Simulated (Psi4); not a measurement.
# CdF2 (SMILES [F][Cd][F]): MP2/def2-TZVP (core potential, dipole perturbation λ (added as +λ·μ, a field of −λ) (0.005, 0, 0) a.u.)

Aim: the electrostatic solvation energy at fixed shape (IEF-PCM, carbon tetrachloride) of CdF2 at MP2/def2-TZVP (core potential, dipole perturbation λ (added as +λ·μ, a field of −λ) (0.005, 0, 0) a.u.), from 2 runs. 

The results are computed with Psi4 1.11.

2 further runs of the same task are left out: 2 set aside as unsound or not needed.

## 1. The structure to begin with

The species is CdF2 (3 atoms), meant as a singlet with charge 0. SMILES: `[F][Cd][F]`. The shape comes from GFN1-xTB, which is rough for such elements, and wasn't checked as a minimum.

Bond lengths: Cd1–F2 1.843 Å, Cd1–F3 1.842 Å. Angles: F2–Cd1–F3 178.8°.

## 2. The energy in a field at MP2/def2-TZVP (core potential, dipole perturbation λ (added as +λ·μ, a field of −λ) (0.005, 0, 0) a.u.)

cdf2.xyz

```xyz
3
CdF2
Cd    -0.011520    -0.006620    -0.000540
F     -0.010940    -0.017380     1.842440
F      0.022460     0.024010    -1.841900
```

cdf2.py

```python
import psi4

psi4.set_memory(1600000000)
psi4.set_num_threads(1)
psi4.core.set_output_file('run.log', False)

with open('cdf2.xyz') as f:
    atoms = ''.join(f.readlines()[2:])
geom = psi4.geometry('0 1\n' + atoms + 'symmetry c1\nno_reorient\nno_com')

psi4.set_options({
    'basis': 'def2-TZVP',
    'scf_type': 'pk',
    'num_frozen_docc': 2,
    'mp2_type': 'conv',
    'perturb_h': True,
    'perturb_with': 'dipole',
    'perturb_dipole': [0.005, 0.0, 0.0],
})

E, wfn = psi4.energy("mp2", molecule=geom, return_wfn=True)
print(f'mp2 energy: {E:.10f} Eh')
```

Started as:

```console
python cdf2.py
```

run.log:

```text
[...]
    !!!  WARNING: ECP capability is in beta. Please check occupations closely.  !!!
[...]
  Running in c1 symmetry.
[...]
  Nuclear repulsion =  115.027412100033530
[...]
  Multiplicity = 1
[...]
  Nalpha       = 19
  Nbeta        = 19
[...]
    Number of basis functions: 102
[...]
   @RHF iter   1:  -365.67329980266294   -1.37182e+00   6.67436e-03 DIIS/ADIIS
[...]
   @RHF iter  12:  -365.84781556993909   -1.98952e-12   4.05486e-09 DIIS
[...]
    Orbital Energies [Eh]
    ---------------------
    Doubly Occupied:
       1A    -26.215211     2A    -26.214849     3A     -4.875262
       4A     -3.246077     5A     -3.246073     6A     -3.242071
       7A     -1.499872     8A     -1.484769     9A     -0.819020
      10A     -0.811640    11A     -0.811635    12A     -0.799714
      13A     -0.799714    14A     -0.585896    15A     -0.585883
      16A     -0.583403    17A     -0.555940    18A     -0.555853
      19A     -0.546683
[...]
  @RHF Final Energy:  -365.84781556993909
   => Energetics <=
    Nuclear Repulsion Energy =            115.0274121000335299
    One-Electron Energy =                -806.7913202902254852
    Two-Electron Energy =                 325.9160926202528685
    Total Energy =                       -365.8478155699390868
[...]
 Multipole Moments:
 ------------------------------------------------------------------------------------
     Multipole            Electronic (a.u.)      Nuclear  (a.u.)        Total (a.u.)
 ------------------------------------------------------------------------------------
 L = 1.  Multiply by 2.5417464519 to convert [e a0] to [Debye]
 Dipole X            :          0.1296789           -0.2394661           -0.1097872
 Dipole Y            :          0.1141275           -0.1374398           -0.0233123
 Dipole Z            :          0.0088996           -0.0112250           -0.0023254
 Magnitude           :                                                    0.1122591
[...]
	SCS-MP2 Total Energy (a.u.)        :  -366.79709004506549
	SOS-MP2 Total Energy (a.u.)        :  -366.69390544652697
	SCSN-MP2 Total Energy (a.u.)       :  -366.39263025022234
[...]
	SOS-PI-MP2 Total Energy (a.u.)     :  -366.83492042595827
[...]
	MP2 Total Energy (a.u.)            :  -366.86244426271111
[...]
```

On the terminal:

```text
mp2 energy: -366.8624442627 Eh
```

Run time: 6 s. Hardware: 1 thread of AMD EPYC 9R45 (Zen 5), shared host; peak memory 0.66 GiB.

## 3. The energy in a field at MP2/def2-TZVP (core potential, IEF-PCM carbon tetrachloride, dipole perturbation λ (added as +λ·μ, a field of −λ) (0.005, 0, 0) a.u.)

cdf2.py

```python
import psi4

psi4.set_memory('1600 MB')
psi4.set_num_threads(1)
psi4.core.set_output_file('cdf2.out', False)

geom = psi4.geometry("""
Cd    -0.02176964    -0.01250999    -0.00102045
F     -0.02067360    -0.03284344     3.48170700
F      0.04244325     0.04537232    -3.48068655
units bohr
symmetry c1
no_reorient
no_com
""")

options = {'basis': 'def2-TZVP', 'scf_type': 'pk', 'num_frozen_docc': 2, 'mp2_type': 'conv', 'perturb_h': True, 'perturb_with': 'dipole', 'perturb_dipole': [0.005, 0.0, 0.0], 'pcm': True}
psi4.set_options(options)
psi4.pcm_helper("""
  Units = Angstrom
  Medium {
    SolverType = IEFPCM
    Solvent = CCl4
  }
  Cavity {
    Type = GePol
    RadiiSet = UFF
    Scaling = False
    Area = 0.3
    Mode = Implicit
  }
""")

E, wfn = psi4.energy('mp2', molecule=geom, return_wfn=True)
print(f'total energy {E:.8f} hartree = {E * 27.211386:.5f} eV')
```

Started as:

```console
python cdf2.py
```

cdf2.out:

```text
[...]
    !!!  WARNING: ECP capability is in beta. Please check occupations closely.  !!!
[...]
  Running in c1 symmetry.
[...]
  Nuclear repulsion =  115.027412153131678
[...]
  Multiplicity = 1
[...]
  Nalpha       = 19
  Nbeta        = 19
[...]
    Number of basis functions: 102
[...]
   @RHF iter   1:  -365.72943368554650   -1.40968e+00   6.70430e-03 DIIS/ADIIS
[...]
   @RHF iter  12:  -365.89682222607144   -1.02318e-12   2.44281e-09 DIIS
[...]
    Orbital Energies [Eh]
    ---------------------
    Doubly Occupied:
       1A    -26.192891     2A    -26.192535     3A     -4.813476
       4A     -3.184081     5A     -3.183512     6A     -3.183510
       7A     -1.480439     8A     -1.466395     9A     -0.776510
      10A     -0.755959    11A     -0.755946    12A     -0.735230
      13A     -0.735208    14A     -0.570759    15A     -0.568126
      16A     -0.568114    17A     -0.535160    18A     -0.535081
      19A     -0.512614
[...]
  @RHF Final Energy:  -365.89682222607144
   => Energetics <=
    Nuclear Repulsion Energy =            115.0274121531316780
    One-Electron Energy =                -806.6507369923149326
    Two-Electron Energy =                 325.7791189579083380
    PCM Polarization Energy =              -0.0526163447964774
    Total Energy =                       -365.8968222260714356
[...]
 Multipole Moments:
 ------------------------------------------------------------------------------------
     Multipole            Electronic (a.u.)      Nuclear  (a.u.)        Total (a.u.)
 ------------------------------------------------------------------------------------
 L = 1.  Multiply by 2.5417464519 to convert [e a0] to [Debye]
 Dipole X            :          0.1185007           -0.2394659           -0.1209653
 Dipole Y            :          0.1098850           -0.1374399           -0.0275548
 Dipole Z            :          0.0085413           -0.0112250           -0.0026836
 Magnitude           :                                                    0.1240930
[...]
	SCS-MP2 Total Energy (a.u.)        :  -366.83946943896751
	SOS-MP2 Total Energy (a.u.)        :  -366.73722309380639
	SCSN-MP2 Total Energy (a.u.)       :  -366.43668292852203
[...]
	SOS-PI-MP2 Total Energy (a.u.)     :  -366.87728990509555
[...]
	MP2 Total Energy (a.u.)            :  -366.90389531800054
[...]
```

The script printed:

```text
total energy -366.90389532 hartree = -9983.96352 eV
```

Run time: 7.2 s. Hardware: 1 thread of AMD EPYC 9R45 (Zen 5), shared host; peak memory 0.66 GiB.

## 4. Summary of results

Level: MP2/def2-TZVP (core potential, dipole perturbation λ (added as +λ·μ, a field of −λ) (0.005, 0, 0) a.u.), 2 core orbitals frozen.

```
                                                                  quantity          value
                                                   gas phase: total energy  -366.86244 Eh
                          gas phase: HOMO–LUMO gap (Hartree–Fock orbitals)       15.83 eV
                    gas phase: correlation energy (2 core orbitals frozen)    -1014.6 mEh
                               IEF-PCM, carbon tetrachloride: total energy  -366.90390 Eh
      IEF-PCM, carbon tetrachloride: HOMO–LUMO gap (Hartree–Fock orbitals)       15.62 eV
IEF-PCM, carbon tetrachloride: correlation energy (2 core orbitals frozen)    -1007.1 mEh
                 IEF-PCM, carbon tetrachloride: solvent term in the energy  -138.1 kJ/mol
                          energy change from gas to solvent at fixed shape      -1.128 eV
```

The solvent model (IEF-PCM, carbon tetrachloride) lowers the energy by 1.13 eV (−109 kJ/mol) at the same shape. It holds the electrostatic part alone, without cavity or dispersion terms.
